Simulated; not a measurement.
# AcS (zincblende): from the first guess to the electronic structure, part 2 of 2

Aim: bring AcS (zincblende) to zero pressure, then compute its bands, density of states and charges. The start comes from a prototype table, not from a measured structure.

DFT PBE, scalar-relativistic, plane waves, PAW.

**10. A single point with the electronic structure**

Contents of input.yaml:

```yaml
crystal:
  lattice:
    - [0.0, 3.3832390213, 3.3832390213]
    - [3.3832390213, 0.0, 3.3832390213]
    - [3.3832390213, 3.3832390213, 0.0]
  atoms:
    - { symbol: Ac, position: [0.0, 0.0, 0.0] }
    - { symbol: S, position: [0.25, 0.25, 0.25] }
basis:
  ecutwfc: 600
  ecutrho_ratio: 5
kpoints:
  mp_grid: { grid: [10, 10, 10] }
  band_path:
    path:
      - [[0.0, 0.0, 0.0], [-0.5, -0.5, 0.0], [-0.375, -0.375, 0.25]]
      - [[-0.375, 0.0, 0.375], [0.0, 0.0, 0.0], [0.0, 0.0, 0.5], [-0.5, -0.25, 0.25], [-0.5, -0.5, 0.0]]
    npoints: 14
hamiltonian:
  xc: pbe
scf:
  occupations: { method: gaussian, width: 0.05 }
  n_extra_bands: 12
output:
  forces: true
  stress: true
  eigenvalues: true
  populations: true
  hubbard: { sites: [{ species: Ac, l: f }] }
  dos: { projected: true, de: 0.02, nscf_kmesh: { grid: [15, 15, 15] } }
  bader: true
  write_density: true
  write_potential: true
  elf: true
  volumetric_format: npy
```

Command:

```bash
dft run input.yaml --threads 2 --pin off --max-ram 3072MiB --backend cpu --events-out ev --progress --plain --runs-dir out
```

The log of the run:

```text
Warning: RAYON_NUM_THREADS=2 ignored (pool sized by the plan → 2); use --threads N
Ac: projections on atomic orbitals take those of the free atom [Xe 4f14] 5d10 5f0 6s2 6p6 6d1 7s2, of charge +0.00 (hamiltonian.pseudopotentials.projection_atoms); the dataset's partial waves leave at most 8.6e-6 of an orbital's norm unspanned inside its sphere
scf.n_extra_bands = 12 over 14 filled bands (N_el = 27.0): the run solves 26 bands
Engine: dft, aarch64-unknown-linux-gnu
Pseudopotentials: kind: paw
Pseudopotential: Ac, paw, valence charge 21, recommended cutoff 590 eV (normal), Ac.paw
Pseudopotential: S, paw, valence charge 6, recommended cutoff 420 eV (normal), S.paw
Functional definition: PBE
  parameter kappa = 0.804
  parameter beta = 0.06672455060314922
  exchange = pbe_x(kappa = kappa, mu = beta*pi^2/3)
  correlation = pbe_c(beta = beta)
Crystal: 2 atoms, lattice volume = 77.451 Å³
Basis set: ecut = 600 eV, 2637 PW (Γ), exchange–correlation on 90×90×90 points (8 copies of the dense FFT grid, shifted against one another)
Bands: 26, of which v1, the nominal top of the filled ones, is band 14 counted from 1 (13 counted from 0)
Symmetry: 24 space group operations
Space group: F-43m (ITA 216), of the structure as read, at distance tolerance 4.3e-5 Å
k-points: 47 of 1000 (time reversal used)
Non-local potential: Ac, projectors of the file, l = 0: 3, l = 1: 3, l = 2: 3, l = 3: 3
Non-local potential: S, projectors of the file, l = 0: 2, l = 1: 2, l = 2: 2
PAW form: soft (Blöchl's): semilocal exchange-correlation on the pseudo side does not see the compensation charge
PAW one-centre angular grid: Ac, 590 points (default); XC on 64 Gauss nodes
PAW one-centre angular grid: S, 110 points (default); XC on 64 Gauss nodes
Initial density: superposition of atomic densities (chi_scale 0.1, normalization cell, long waves kept (reshape's long-wave potential 0.00 eV rms))
Initial wavefunctions: pseudopotential atomic-orbital guess
Functional: x = pbe(κ = 0.804, μ = 0.2195149727645171), c = pbe(β = 0.06672455060314922)
SCF iter   1: F=—  HF=-16939.941812 eV  |F-HF|=—  |Δ(HF+E_count)|=         —  Δρ=2.28e-2  dr2=6.46e-1  ethr=3.10e-3  ⟨swp⟩=8.9  Hψ=8138  notcnv=0  defer=14
preconditioner: auto → none  [insulator: Δε(μ)=0.071 eV  Ē_g=6.689 eV  σ=0.050 eV  W_gap=0.52  n_scr=14 (ndim 8)  ℏωp=11.2 eV  f_vac=0.000  D(μ)=2.49/eV (n_scr^D=14)  ε∞_Penn≈3.8]
SCF iter   2: F=—  HF=-16939.744897 eV  |F-HF|=—  |Δ(HF+E_count)|=   1.97e-1  Δρ=8.96e-3  dr2=6.80e-2  ethr=2.39e-3  ⟨swp⟩=4.0  Hψ=2442  notcnv=0  defer=319
SCF iter   3: F=—  HF=-16939.748359 eV  |F-HF|=—  |Δ(HF+E_count)|=   3.46e-3  Δρ=4.34e-3  dr2=1.71e-2  ethr=2.52e-4  ⟨swp⟩=2.0  Hψ=1383  notcnv=0  defer=319
SCF iter   4: F=—  HF=-16939.747192 eV  |F-HF|=—  |Δ(HF+E_count)|=   1.17e-3  Δρ=1.24e-3  dr2=1.33e-3  ethr=6.35e-5  ⟨swp⟩=2.0  Hψ=1613  notcnv=0  defer=319
SCF iter   5: F=—  HF=-16939.747872 eV  |F-HF|=—  |Δ(HF+E_count)|=   6.80e-4  Δρ=2.31e-4  dr2=3.84e-5  ethr=4.94e-6  ⟨swp⟩=2.0  Hψ=1142  notcnv=0  defer=319
SCF iter   6: F=—  HF=-16939.747992 eV  |F-HF|=—  |Δ(HF+E_count)|=   1.20e-4  Δρ=2.59e-5  dr2=3.07e-7  ethr=1.42e-7  ⟨swp⟩=2.0  Hψ=1397  notcnv=0  defer=319
SCF iter   7: F=-16939.747992 eV  HF=-16939.747992 eV  |F-HF|=2.18e-9  |Δ(HF+E_count)|=   4.53e-7  Δρ=3.42e-6  dr2=6.80e-9  ethr=3.70e-10  ⟨swp⟩=17.1  Hψ=11118  notcnv=0
SCF 1 converged in 7 iterations: F = -16939.747992 eV  dr2 = 6.80e-9
NSCF: frozen V_eff on 86 k-points
NSCF: frozen V_eff on 120 k-points
SCF converged after 7 iterations
Free energy (F): -16939.747992 eV
Harris-Foulkes:  -16939.747992 eV  (|F-HF|=2.18e-9)
Internal energy: -16939.744544 eV  (E = F + TS)
E sigma→0 (E₀):  -16939.746268 eV
Entropy (-TS):   -0.003448 eV (-1.724 meV/atom)
Fermi energy:    9.211212 eV
--- Per-component energies (eV) ---
  E_band       = -725.972365
  E_kinetic    = 503.075567
  E_local      = -4050.576186  (includes V_loc(G=0)·N_el)
  E_nonlocal   = 659.017642
  E_hartree    = 1457.130410
  E_xc         = -715.040555
  E_vxc        = -309.865408  (∫ρ·V_xc dr)
  E_paw        = -12251.282302  (= ΣΔE_a)
  E_vpaw       = -441.887690  (= ΣTr[D̂ρ^β])
  E_aug_tail   = 0.000674  (compensation charges beyond the density's cutoff)
  E_ewald      = -2542.069794
  E_smearing   = -0.003448  (= −TS)
  E_closure    = -0.000000  (closes the sum)
  Σ components = -16939.747992   (vs F -16939.747992, Δ=0.00e0)
--- Forces (eV/Å), atoms counted from 1 ---
  atom   1  Ac     0.00000000    -0.00000000     0.00000000
  atom   2  S     -0.00000000     0.00000000     0.00000000
  max |Σ_I F_I| component: 1.48e-16 eV/Å
--- Stress (GPa, compression-positive) ---
       -0.000003      -0.000000      -0.000000
        0.000000      -0.000003      -0.000000
       -0.000000      -0.000000      -0.000003
  P = ⅓ Tr σ = -0.0000 GPa (-0.000 kbar)
--- Band table (eV; the first three rows and the last of 47) ---
  k-point 0: bands = ["-66.1995", "-66.1995", "-66.1846", "-66.1846", "-66.1846", "-26.9797", "-6.6647", "-6.6647", "-6.6647", "-4.5193", "4.6934", "4.6934", "4.6934", "7.9862", "10.8337", "10.8337", "12.1022", "12.1022", "12.1022", "13.8842", "13.8842", "13.8842", "14.1768", "15.2441", "15.2441", "15.2441"]
  k-point 1: bands = ["-66.1995", "-66.1995", "-66.1846", "-66.1846", "-66.1846", "-26.9787", "-6.7577", "-6.6702", "-6.6702", "-4.4149", "4.6461", "4.7298", "4.7298", "8.2487", "10.6856", "10.6856", "12.0186", "12.3594", "12.3594", "13.8362", "13.8362", "13.8873", "14.1711", "14.9022", "15.1548", "15.1548"]
  k-point 2: bands = ["-66.1995", "-66.1995", "-66.1846", "-66.1846", "-66.1846", "-26.9762", "-6.9672", "-6.6846", "-6.6846", "-4.1786", "4.5960", "4.8231", "4.8231", "8.8707", "10.5001", "10.5001", "11.8803", "12.8336", "12.8336", "13.6170", "13.6318", "13.6318", "13.8954", "14.4640", "14.9145", "14.9145"]
  k-point 46: bands = ["-66.1995", "-66.1995", "-66.1846", "-66.1846", "-66.1846", "-26.9660", "-7.4272", "-6.8657", "-6.8078", "-3.4242", "4.5599", "5.1825", "5.6645", "8.9028", "9.9198", "11.7014", "11.8241", "13.0793", "13.1789", "13.4687", "13.5277", "13.5955", "13.6960", "14.0065", "14.0982", "15.2588"]
--- Löwdin populations: 2 sites ---
  site symbol       q [e]
     0     Ac     20.7993
     1      S      6.1291
  spilling = 0.002652 (of n_electrons = 27.000000)
--- Bader charges: 2 sites ---
  site symbol  charge [e]  shift [e] shared [e]
     0     Ac      1.5480     0.0000     1.5203
     1      S     -1.5196     0.0000    -1.5203
  maxima off the nuclei: 1, with 0.0285 electrons
  on the straight line to a nucleus their density falls by 2.5e-3 of itself; PAW files or a low cutoff
  can make one that falls by little (a run on other files and one at a higher cutoff tell): if they did, read the shared
  charge, to which what the maxima have on the atom's side is counted
  estimated error of the sums over rays = 5.1e-4 e
--- Occupation matrices: 1 shell (Löwdin-built; ε = 2.00e-2, provisional) ---
  Ac0 f_5F: site group Td (-43m)
  Ac0 f_5F -      Tr n = 0.1910  λ = 0.021 0.021 0.021 0.027 0.027 0.027 0.047  [6× z3 0.17 (T1 0.50) T1(0.50) | xyz 1.00 (A1 1.00) A1(1.00)]
  Tr n, λ and their labels are of the run-group-symmetrised matrices; stabiliser: 48 of 48 elements of G0×{1,Θ} (closed), max defect 1.5e-16 at τ = 4.2e-3
```

Wall time 33 s (2 threads of Arm Neoverse V1, shared host); peak memory 0.64 GiB.

Read off: volume 38.726 Å³/atom, pressure 0.00 GPa, metallic.

Band energies at the corners of the path (eV from the Fermi level), the three nearest on each side:

```
point             filled           empty
    Γ  -4.52 -4.52 -1.23  1.62 1.62 2.89
    X  -3.54 -3.54 -0.25  0.86 2.76 2.76
    U  -3.77 -3.74 -0.33  1.04 1.77 3.45
    K  -3.77 -3.74 -0.33  1.04 1.77 3.45
    L  -4.33 -4.16 -4.16  0.61 1.56 1.72
    W  -4.13 -3.55 -0.31  0.69 2.48 2.61
```

Bands that cross the Fermi level on the path (counted from 0), with the number of crossings: 13: 6.

States per cell in windows of 1 eV (zero at the Fermi level), total and by projection:

```
from  to  total  Ac 5f  Ac 6d  S 3p  Ac 7s
  -7  -6   0.00   0.00   0.00  0.00   0.00
  -6  -5   0.00   0.00   0.00  0.00   0.00
  -5  -4   3.79   0.13   0.72  2.63   0.22
  -4  -3   2.21   0.09   0.31  1.71   0.01
  -3  -2   0.00   0.00   0.00  0.00   0.00
  -2  -1   0.00   0.00   0.00  0.00   0.00
  -1   0   0.86   0.06   0.59  0.03   0.11
   0   1   2.06   0.25   1.29  0.17   0.22
   1   2   2.29   0.36   1.63  0.12   0.04
   2   3   2.05   0.70   0.95  0.05   0.17
   3   4   4.89   2.55   1.59  0.11   0.28
   4   5   8.91   6.61   1.23  0.15   0.42
```

The projection uses the shells of the potentials' files: it has no valence p orbitals on Ac, so such weight is missing from the shares.

Axes a, b and c in the maps are those of this run's conventional cell (a, b, c = 6.766, 6.766, 6.766 Å).

Density in a lattice plane of the grid's cell (edges 6.77 and 6.77 Å, at 0.000 of the third edge), which holds Ac.

Ten even steps from ' ' (0.01 e/Å³) to '@' (44.72 e/Å³):
```
::::                                          ::
                                                
                                                
                                                
                                                
                                                
                                                
                                                
                      ::::::                    
                    ..::@@::..                  
                      ::::::                    
                                                
                                                
                                                
                                                
                                                
                                                
                                                
::::                                          ::
@@::..                                      ..::
```
Columns run along the first of these edges and rows up along the second, over one cell in 24 and 20 even steps from the bottom left corner. Atoms in the plane (fractional): Ac at (0.00, 0.00), Ac at (0.50, 0.50).

ELF in the same plane.

Ten even steps from ' ' (0.01) to '@' (0.70):
```
  ::##@@##::                          ::##@@##::
##%%@@%%++..  ....              ....  ..++%%@@%%
@@@@%%++::....::::..          ..::::....::++%%@@
==--::....::------..          ..------::....::--
      ..::--==--::..          ..::--==--::..    
      ..------::....::--==--::....::------..    
      ..::::....::++%%@@@@@@%%++::....::::..    
        ....  ..++%%@@%%##%%@@%%++..  ....      
              ::##@@##::  ::##@@##::            
              --%%@@++      ++@@%%--            
              ::##@@##::  ::##@@##::            
        ....  ..++%%@@%%##%%@@%%++..  ....      
      ..::::....::++%%@@@@@@%%++::....::::..    
      ..------::....::--==--::....::------..    
      ..::--==--::..          ..::--==--::..    
==--::....::------..          ..------::....::--
@@@@%%++::....::::..          ..::::....::++%%@@
##%%@@%%++..  ....              ....  ..++%%@@%%
  ::##@@##::                          ::##@@##::
    ++@@%%--                          --%%@@++  
```
Columns run along the first of these edges and rows up along the second, over one cell in 24 and 20 even steps from the bottom left corner. Atoms in the plane (fractional): Ac at (0.00, 0.00), Ac at (0.50, 0.50).

Both are smooth fields of the valence electrons: close to the nuclei they are not physical.

The highest ELF values outside the cores: 0.87 in the shell around S, 0.9 Å from S; 0.82 between the atoms, 2.9 Å from Ac.

ELF in the plane through atom 1 (Ac) and two of its nearest S neighbours, 7.2 Å on a side, that atom in the middle and its first bond to the right.

Ten even steps from ' ' (0.01) to '@' (0.86):
```
%%##++..::++%%@@@@@@@@@@%%++--..                  
==####----##@@@@##**%%@@@@##==..                ..
  ==##==--##@@##..  ==%%@@%%++::              ..::
::**##==::##@@@@++==##@@@@##==..              ..::
%%%%**::::**@@@@@@@@@@@@##==::          ..........
##**--....==**%%%%##**==::..        ..::==++++==--
::........::::::::::::====++--..  ..--**%%%%%%%%##
..::--==--::....::++######%%##**::::**%%@@@@@@@@@@
++##%%%%**--..::**%%**--..--**##==--##@@@@**++%%@@
##%%@@@@##--..--##%%==      ==##==--##@@##..  ==%%
++##%%%%**--..::**%%**--..--**##==::##@@@@**++%%@@
--==++**==::  ..::**%%%%##%%%%**::::++@@@@@@@@@@@@
::::::--::..      ..==**##**++::....--**######++--
--::....              ..............::::::::::--==
**--..                  ..::--======::....::++####
##++..              ..::--++##%%%%**--..::**%%**::
%%++::              ..::++##%%@@@@##--..--##%%++  
##==..              ..::--++##%%%%**--..::++%%##==
--..          ..........::::==++++==::    ::++##%%
```
Atoms in the plane (Å from the middle): S (-1.0, 2.8), Ac (0.0, 0.0), S (2.9, 0.0).

**11. Results**

What follows sums up all 2 parts. Changes of volume or cell count from the first structure of part 1.

| quantity | value |
| --- | --- |
| space group | F-43m (No. 216) |
| conventional cell | a = 6.766 Å, b = 6.766 Å, c = 6.766 Å, α = 90.00°, β = 90.00°, γ = 90.00° |
| volume | 38.726 Å³/atom |
| pressure | 0.00 GPa |
| gap | none (metal) |
| states at the Fermi level | 2.2 per eV per cell |
| Bader charges | Ac +1.55; S -1.52 e |
| highest ELF outside the cores | 0.87, about 0.9 Å from S |

In words: Over the 7 runs shown the cell moved from 42.88 to 38.73 Å³/atom, a change of -9.7 %, where the pressure is zero within 0.01 GPa. Bands cross the Fermi level, so it is a metal at this level; the largest share of the states at the Fermi level is Ac 6d (69 % of the projected weight). The Bader partition leaves Ac most positive, at +1.55 e. Spin–orbit coupling is left out, though the cell holds Ac; in elements this heavy it can shift levels and gaps by tenths of an eV. Spin polarisation wasn't allowed in this run.
